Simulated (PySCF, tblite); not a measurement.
**C6H7GeOSe−: geometry, infrared bands and NMR shifts**

What infrared bands and NMR shifts should C6H7GeOSe− (`[GeH3][O]c1cccc([Se-])c1`) show?

The runs use tblite 0.8.0 and PySCF 2.14.0, with density-fitted response routines of our own; the level of theory stands in each step. All values are computed, except where a source is named. Atoms are numbered from 0 throughout.

## (1) Starting geometry

16 atoms, charge -1, multiplicity 1; geometry from: force field or distance geometry start.

Bonds of the start (Å): Ge0–O1 1.79, O1–C2 1.40, C2–C3 1.40, C3–C4 1.39, C4–C5 1.37, C5–C6 1.38, C6–Se7 2.04, C6–C8 1.38, C8–C2 1.38, Ge0–H9 1.56, Ge0–H10 1.56, Ge0–H11 1.57, C3–H12 1.07, C4–H13 1.09, C5–H14 1.10, C8–H15 1.07.

## (2) Optimising the geometry with GFN2-xTB

The job: settings as JSON, then the geometry in Å.

```
{"job": {"kind": "relax", "xc": "GFN2-xTB", "basis": "xTB"}, "charge": -1, "multiplicity": 1}
Ge    -2.902800    -0.414300     0.081300
O     -1.329200    -1.256700    -0.051700
C     -0.095500    -0.602100    -0.034500
C     -0.077600     0.647800    -0.665700
C      1.102400     1.374800    -0.693700
C      2.207700     0.807800    -0.107400
C      2.172300    -0.424800     0.505900
Se     3.870600    -1.165200     1.360800
C      1.009700    -1.168200     0.558900
H     -3.527700    -0.508200     1.503700
H     -2.799800     1.109400    -0.220700
H     -3.961300    -1.073100    -0.877100
H     -0.957800     1.064200    -1.104800
H      1.147900     2.344100    -1.182900
H      3.133300     1.392300    -0.136700
H      1.000000    -2.119000     1.053000
```

Started as:

```bash
OMP_NUM_THREADS=1 python probes_run.py task.json out
```

This one command runs all jobs of the session in turn.

Log:

```text
step      E/eV     max force
  0    -702.80101    2.085
  1    -702.95537    1.555
  2    -703.07308    0.900
  3    -703.12156    1.048
  4    -703.15775    0.536
  5    -703.17706    0.361
  6    -703.19022    0.271
  7    -703.19998    0.238
  8    -703.21090    0.273
  9    -703.22591    0.387
 10    -703.24102    0.391
 11    -703.25146    0.278
 12    -703.25776    0.288
 13    -703.26300    0.221
 14    -703.26906    0.232
 15    -703.27502    0.206
 16    -703.27943    0.207
 17    -703.28297    0.224
 18    -703.28746    0.218
 19    -703.29321    0.244
 20    -703.29798    0.170
 21    -703.30088    0.163
 22    -703.30305    0.152
 23    -703.30553    0.170
 24    -703.30865    0.188
 25    -703.31184    0.163
 26    -703.31429    0.124
 27    -703.31577    0.089
 28    -703.31676    0.103
 29    -703.31751    0.065
 30    -703.31815    0.062
 31    -703.31892    0.075
 32    -703.31987    0.128
 33    -703.32075    0.123
 34    -703.32132    0.070
 35    -703.32165    0.037
 36    -703.32193    0.049
 37    -703.32226    0.055
 38    -703.32262    0.046
 39    -703.32292    0.045
 40    -703.32315    0.040
 41    -703.32333    0.044
 42    -703.32349    0.035
 43    -703.32364    0.031
 44    -703.32379    0.036
 45    -703.32397    0.037
 46    -703.32416    0.034
 47    -703.32431    0.026
 48    -703.32442    0.025
 49    -703.32452    0.029
 50    -703.32465    0.040
 51    -703.32488    0.045
 52    -703.32520    0.044
 53    -703.32557    0.047
 54    -703.32592    0.043
 55    -703.32627    0.047
 56    -703.32672    0.050
 57    -703.32735    0.056
 58    -703.32822    0.063
 59    -703.32931    0.076
 60    -703.33050    0.080
 61    -703.33162    0.077
 62    -703.33273    0.070
 63    -703.33387    0.074
 64    -703.33492    0.078
 65    -703.33600    0.092
 66    -703.33639    0.111
 67    -703.33801    0.067
 68    -703.33896    0.054
 69    -703.34006    0.050
 70    -703.34046    0.056
 71    -703.34097    0.046
 72    -703.34151    0.038
 73    -703.34192    0.030
 74    -703.34210    0.031
 75    -703.34222    0.025
 76    -703.34234    0.026
 77    -703.34247    0.029
 78    -703.34257    0.025
 79    -703.34263    0.020
 80    -703.34266    0.012
 81    -703.34269    0.013
 82    -703.34271    0.009
```

The steps of the relaxation: (not every step is listed)

```
step  energy from step 0 (eV)  largest force (eV/Å)
   0                   0.0000                2.0849
   1                  -0.1544                1.5550
   2                  -0.2721                0.8999
   3                  -0.3206                1.0477
   4                  -0.3567                0.5356
   5                  -0.3760                0.3606
   6                  -0.3892                0.2713
   7                  -0.3990                0.2378
   8                  -0.4099                0.2734
  14                  -0.4680                0.2316
  20                  -0.4970                0.1702
  26                  -0.5133                0.1240
  32                  -0.5189                0.1276
  38                  -0.5216                0.0457
  44                  -0.5228                0.0361
  50                  -0.5236                0.0396
  56                  -0.5257                0.0497
  62                  -0.5317                0.0699
  68                  -0.5380                0.0539
  74                  -0.5411                0.0314
  77                  -0.5415                0.0292
  78                  -0.5416                0.0249
  79                  -0.5416                0.0197
  80                  -0.5417                0.0116
  81                  -0.5417                0.0130
  82                  -0.5417                0.0095
```

Close pairs (by a distance rule), those that changed most:

```
   bond  before (Å)  after (Å)  change (Å)
 C6–Se7       2.040      1.873      -0.167
Ge0–H11       1.573      1.497      -0.075
 Ge0–O1       1.790      1.720      -0.070
 Ge0–H9       1.556      1.506      -0.051
Ge0–H10       1.557      1.510      -0.047
  C5–C6       1.377      1.394      +0.016
 C3–H12       1.068      1.084      +0.016
 C5–H14       1.095      1.080      -0.015
```

The final coordinates are the input of the step that follows.

## (3) Vibrational analysis with GFN2-xTB

The job: settings as JSON, then the geometry in Å.

```
{"job": {"kind": "ir", "xc": "GFN2-xTB", "basis": "xTB"}, "charge": -1, "multiplicity": 1}
Ge    -2.925078    -0.543305     0.232756
O     -1.407675    -1.023493    -0.418251
C     -0.177171    -0.392878    -0.266837
C      0.045255     0.846513    -0.848979
C      1.296620     1.431212    -0.729572
C      2.304338     0.797872    -0.035257
C      2.079911    -0.443596     0.556707
Se     3.438249    -1.295941     1.525396
C      0.825325    -1.034545     0.430968
H     -2.957142    -0.630722     1.735387
H     -3.321588     0.856679    -0.171377
H     -3.836447    -1.549315    -0.399105
H     -0.760481     1.332782    -1.386956
H      1.477776     2.397843    -1.184674
H      3.277371     1.256416     0.065245
H      0.633139    -1.996577     0.883137
```

Log:

```text
mode    cm-1     km/mol
  1     -14.7      1.55
  2      72.3      0.64
  3      91.2      0.11
  4     149.3      2.98
  5     179.3      4.04
  6     215.8      1.29
  7     299.2      1.42
  8     377.0      9.46
  9     400.5      0.11
 10     429.8      5.28
 11     529.1      9.60
 12     563.9     73.40
 13     598.5     79.45
 14     618.4     71.17
 15     644.9     20.31
 16     655.0     37.90
 17     761.6    496.75
 18     769.9    170.57
 19     802.4    172.76
 20     838.4    175.42
 21     842.9      3.56
 22     868.6      3.64
 23     869.7    160.69
 24     911.0      0.05
 25     979.4     30.55
 26    1080.6     94.82
 27    1117.5      0.13
 28    1179.5      2.73
 29    1198.1    132.45
 30    1253.5     23.63
 31    1330.0      1.62
 32    1413.5      4.91
 33    1443.0    139.45
 34    1558.5     68.37
 35    1575.4    343.52
 36    1886.9    155.21
 37    1948.0    486.63
 38    2025.3    518.91
 39    3018.2     53.41
 40    3034.7    153.34
 41    3082.2     37.61
 42    3084.9     14.40
```

Hardware: 1 thread of Arm Neoverse V1, shared host.

Which atoms move in the most intense modes:

```
cm⁻¹  km/mol                               atoms
 762   496.8         H11 34 %, H10 25 %, H9 21 %
 770   170.6        H12 30 %, H14 15 %, H13 14 %
 802   172.8         H11 60 %, H9 19 %, H10 18 %
 838   175.4                   H10 47 %, H9 42 %
 870   160.7           O1 33 %, C6 25 %, C4 11 %
1575   343.5  C4 27 %, C2 22 %, C5 22 %, C8 17 %
1948   486.6                   H9 69 %, H10 27 %
2025   518.9                            H11 88 %
```

## (4) NMR shieldings: PBE0/pcSseg-1

The job, as its differences from that of step 3:

```diff
@@ -1,2 +1,2 @@
-{"job": {"kind": "ir", "xc": "GFN2-xTB", "basis": "xTB"}, "charge": -1, "multiplicity": 1}
+{"job": {"kind": "nmr", "xc": "PBE0", "basis": "pcSseg-1"}, "charge": -1, "multiplicity": 1}
 Ge    -2.925078    -0.543305     0.232756
```

Level: GIAO PBE0/pcSseg-1 NMR shielding, non-relativistic, gas phase.

Log:

```text
coarse grid: 68312 points
cycle   1  E = -4785.0951396532  dE = -1.322e-01  |g| = 1.249e+00  |ddm| = 4.391e+00
cycle   2  E = -4784.9587322764  dE =  1.364e-01  |g| = 1.415e+00  |ddm| = 2.548e+00
cycle   3  E = -4785.2421554747  dE = -2.834e-01  |g| = 3.675e-01  |ddm| = 1.579e+00
cycle   4  E = -4785.2642405465  dE = -2.209e-02  |g| = 1.031e-01  |ddm| = 3.451e-01
cycle   5  E = -4785.2659239686  dE = -1.683e-03  |g| = 2.834e-02  |ddm| = 1.124e-01
cycle   6  E = -4785.2660722448  dE = -1.483e-04  |g| = 1.001e-02  |ddm| = 4.187e-02
cycle   7  E = -4785.2660982040  dE = -2.596e-05  |g| = 2.321e-03  |ddm| = 1.376e-02
cycle   8  E = -4785.2660994147  dE = -1.211e-06  |g| = 6.641e-04  |ddm| = 3.939e-03
final grid: 142176 points
cycle   9  E = -4785.2661081853  dE =  5.611e-08  |g| = 9.475e-04  |ddm| = 3.054e-03
cycle  10  E = -4785.2661078854  dE =  2.999e-07  |g| = 1.464e-03  |ddm| = 3.253e-03
cycle  11  E = -4785.2661083918  dE = -5.064e-07  |g| = 1.459e-04  |ddm| = 1.940e-03
cycle  12  E = -4785.2661083970  dE = -5.252e-09  |g| = 2.348e-05  |ddm| = 1.904e-04
cycle  13  E = -4785.2661083971  dE = -1.291e-10  |g| = 7.013e-06  |ddm| = 3.043e-05
converged SCF energy = -4785.2661083971

GIAO shielding tensors (ppm)
atom      isotropic    diamagn.    paramagn.     s11        s22        s33       span
  0 Ge    1424.683    2755.587   -1330.904   1282.968   1326.300   1664.780    381.812
  1 O      271.646     408.142    -136.496    209.657    262.048    343.232    133.575
  2 C       26.359     256.491    -230.132    -63.724     39.040    103.762    167.486
  3 C       82.836     252.731    -169.894      2.664     83.062    162.784    160.120
  4 C       60.447     255.111    -194.664    -46.396     61.922    165.813    212.209
  5 C       51.370     248.590    -197.220    -49.044     63.542    139.611    188.655
  6 C        0.915     254.425    -253.510   -101.383    -58.217    162.344    263.727
  7 Se    1431.972    3001.924   -1569.951   1062.932   1173.659   2059.326    996.394
  8 C       57.434     247.006    -189.572    -24.637     71.161    125.777    150.414
  9 H       26.944      28.941      -1.996     20.119     23.079     37.635     17.516
 10 H       26.691      29.199      -2.508     19.454     23.388     37.230     17.776
 11 H       27.125      28.999      -1.874     20.436     22.609     38.329     17.893
 12 H       26.154      33.528      -7.374     22.751     25.558     30.152      7.401
 13 H       25.540      31.362      -5.822     22.492     26.039     28.089      5.597
 14 H       24.201      31.277      -7.077     20.084     22.910     29.608      9.524
 15 H       24.088      31.560      -7.472     19.392     21.458     31.414     12.021
```

It took 64 s on 1 thread of Arm Neoverse V1, shared host; peak memory 1.1 GiB.

The references, computed at this level on geometries of the same kind, shield at (ppm): ¹H TMS 31.72, ¹³C TMS 186.9, ¹⁷O H2O 336.1, ⁷⁷Se Me2Se 1758, ⁷³Ge GeMe4 1331. Their shielding less the atom's gives the shift. The references are single molecules in the gas phase, so shifts against H2O, NH3, PH3, H3PO4 or CFCl3 are not on the usual liquid scales and can be off by tens of ppm. Atoms listed in one row are averaged.

```
       atoms                          environment  σ (ppm)  δ (ppm)
          C6          substituted aromatic carbon      0.9    186.0
          C2       aromatic carbon bearing oxygen     26.4    160.6
          C5                          aromatic CH     51.4    135.6
          C8                          aromatic CH     57.4    129.5
          C4                          aromatic CH     60.4    126.5
          C3                          aromatic CH     82.8    104.1
         H15           hydrogen on an aromatic CH    24.09     7.63
         H14           hydrogen on an aromatic CH    24.20     7.52
         H13           hydrogen on an aromatic CH    25.54     6.18
         H12           hydrogen on an aromatic CH    26.15     5.56
H9, H10, H11  hydrogen on a germanium bonded to O    26.92     4.80
         Ge0           germanium bonded to O, 3 H     1425      -94
          O1               oxygen bonded to C, Ge    271.6     64.4
         Se7                 selenium bonded to C     1432      326
```

Charges from the same density, by scheme (e):

```
atoms  Mulliken    IAO  Hirshfeld  ESP fit
  Ge0      0.58   0.76       0.37     0.52
   O1     -0.74  -0.59      -0.23    -0.43
   C2      0.24   0.18       0.04     0.15
   C3     -0.15  -0.27      -0.13    -0.24
   C4     -0.09  -0.16      -0.08    -0.38
   C5      0.01  -0.19      -0.10     0.22
   C6     -0.26  -0.09      -0.05    -0.36
  Se7     -0.57  -0.59      -0.56    -0.65
   C8      0.01  -0.21      -0.11     0.15
```

Mayer bond orders: Ge0–O1 0.88, O1–C2 0.73, C2–C3 1.39, C3–C4 1.37, C4–C5 1.46, C5–C6 1.33, C6–Se7 1.11, C6–C8 1.29, C8–C2 1.44.

Ring of atoms C2, C3, C4, C5, C6, C8: NICS(0) -6.1, NICS(1) -8.2, NICS(1)zz -17.8 ppm (means of both faces).

## (5) Summary of results

| quantity | value |
| --- | --- |
| strongest single infrared mode (GFN2-xTB) | 2025 cm⁻¹, 519 km/mol |
| zero-point energy (GFN2-xTB) | 63.9 kcal/mol |
| ¹³C shifts against TMS (PBE0/pcSseg-1) | 186.0, 160.6, 135.6, 129.5, 126.5, 104.1 ppm |
| ¹H shifts against TMS (PBE0/pcSseg-1, means over atoms taken as alike) | 7.63, 7.52, 6.18, 5.56, 4.80 ppm |
| ⁷³Ge shifts against GeMe4 (PBE0/pcSseg-1) | -94 ppm |
| ¹⁷O shifts against H2O (PBE0/pcSseg-1) | 64.4 ppm |
| ⁷⁷Se shifts against Me2Se (PBE0/pcSseg-1) | 326 ppm |

The optimisation took 82 steps and gained 0.542 eV; among the close pairs (by a distance rule), C6–Se7 changed most, from 2.040 to 1.873 Å. The lowest mode is slightly imaginary (15i cm⁻¹), a soft motion within the noise of the Hessian, so the minimum is not strictly shown. The strongest single mode, at 2025 cm⁻¹, moves mainly H11. GFN2-xTB is a fitted tight-binding method: band positions and strengths are rough. Its intensities can rank the bands wrongly. At PBE0/pcSseg-1: The largest span, 996 ppm, is at Se7, where the paramagnetic term is -1570 ppm. NICS(1)zz of -18 ppm above the planar ring from C2 marks a diatropic (aromatic) ring current. Spin-orbit coupling is left out, which matters for shieldings and couplings at and beside the heavy atoms.
